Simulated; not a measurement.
# GdHg7F16: the cost of one run

Computed with an electronic-structure code (DFT, PBE, plane-wave PAW, default files, scalar-relativistic, as far as a step names no other, unless a step's input says otherwise).

**1. The system as given**

Symmetry: Fm-3m, No. 225, cubic system. Conventional cell: a = 11.080 Å, b = 11.080 Å, c = 11.080 Å, α = 90.00°, β = 90.00°, γ = 90.00°. Gd (site symmetry m-3m) is surrounded by 8 F at 2.40 Å. Around Hg (site symmetry mmm) lie 8 F at 2.40 Å. Hg (site symmetry m-3m) has 8 F at 2.40 Å as nearest neighbours. F (site symmetry 3m) has 1 Gd at 2.40 Å and 3 Hg at 2.40 Å as nearest neighbours. F (site symmetry 3m) has 4 Hg at 2.40 Å as nearest neighbours.

Coordinates:

```cif
data_structure
_symmetry_space_group_name_H-M 'Fm-3m'
_symmetry_Int_Tables_number 225
_cell_length_a 11.0800
_cell_length_b 11.0800
_cell_length_c 11.0800
_cell_angle_alpha 90.000
_cell_angle_beta 90.000
_cell_angle_gamma 90.000
_cell_volume 1360.25
loop_
_atom_site_label
_atom_site_type_symbol
_atom_site_symmetry_multiplicity
_atom_site_Wyckoff_symbol
_atom_site_fract_x
_atom_site_fract_y
_atom_site_fract_z
_atom_site_occupancy
Gd1 Gd 4 a 0.00000 0.00000 0.00000 1
Hg1 Hg 24 d 0.25000 0.25000 0.00000 1
Hg2 Hg 4 b 0.50000 0.00000 0.00000 1
F1 F 32 f 0.12500 0.62500 0.62500 1
F2 F 32 f 0.62500 0.87500 0.87500 1
```

Atom 1 of the input is the impurity.

**2. First run, atoms as given**

input.yaml reads:

```yaml
crystal:
  lattice:
    - [0.0, 5.54, 5.54]
    - [5.54, 0.0, 5.54]
    - [5.54, 5.54, 0.0]
  atoms:
    - { symbol: Gd, position: [0.0, 0.0, 0.0], spin: 7.0 }
    - { symbol: Hg, position: [0.0, 0.0, 0.5] }
    - { symbol: Hg, position: [0.0, 0.5, 0.0] }
    - { symbol: Hg, position: [0.0, 0.5, 0.5] }
    - { symbol: Hg, position: [0.5, 0.0, 0.0] }
    - { symbol: Hg, position: [0.5, 0.0, 0.5] }
    - { symbol: Hg, position: [0.5, 0.5, 0.0] }
    - { symbol: Hg, position: [0.5, 0.5, 0.5] }
    - { symbol: F, position: [0.125, 0.125, 0.125] }
    - { symbol: F, position: [0.125, 0.125, 0.625] }
    - { symbol: F, position: [0.125, 0.625, 0.125] }
    - { symbol: F, position: [0.125, 0.625, 0.625] }
    - { symbol: F, position: [0.625, 0.125, 0.125] }
    - { symbol: F, position: [0.625, 0.125, 0.625] }
    - { symbol: F, position: [0.625, 0.625, 0.125] }
    - { symbol: F, position: [0.625, 0.625, 0.625] }
    - { symbol: F, position: [0.375, 0.375, 0.375] }
    - { symbol: F, position: [0.375, 0.375, 0.875] }
    - { symbol: F, position: [0.375, 0.875, 0.375] }
    - { symbol: F, position: [0.375, 0.875, 0.875] }
    - { symbol: F, position: [0.875, 0.375, 0.375] }
    - { symbol: F, position: [0.875, 0.375, 0.875] }
    - { symbol: F, position: [0.875, 0.875, 0.375] }
    - { symbol: F, position: [0.875, 0.875, 0.875] }
magnetization:
  spin_polarized: true
total_charge: 1
kpoints:
  mp_grid: { grid: [3, 3, 3] }
scf:
  occupations: { method: fermi_dirac, width: 0.01 }
hamiltonian:
  xc: pbe
  pseudopotentials: { kind: paw }
output:
  forces: true
  stress: true
  populations: true
  efg:
    quadrupole_moments_barn: { Gd: 1.27, Hg: 0.387 }
    contact_densities: true
```

Started as:

```
> dft run input.yaml --threads 1 --pin off --max-ram 3072MiB --backend cpu --events-out ev --progress --plain --runs-dir out
```

**Question.** How long does this run take on 1 thread of Intel Xeon Platinum 8488C (Sapphire Rapids), shared host, and how much memory does it need?

About 52 s, with a peak of 1.1 GiB.
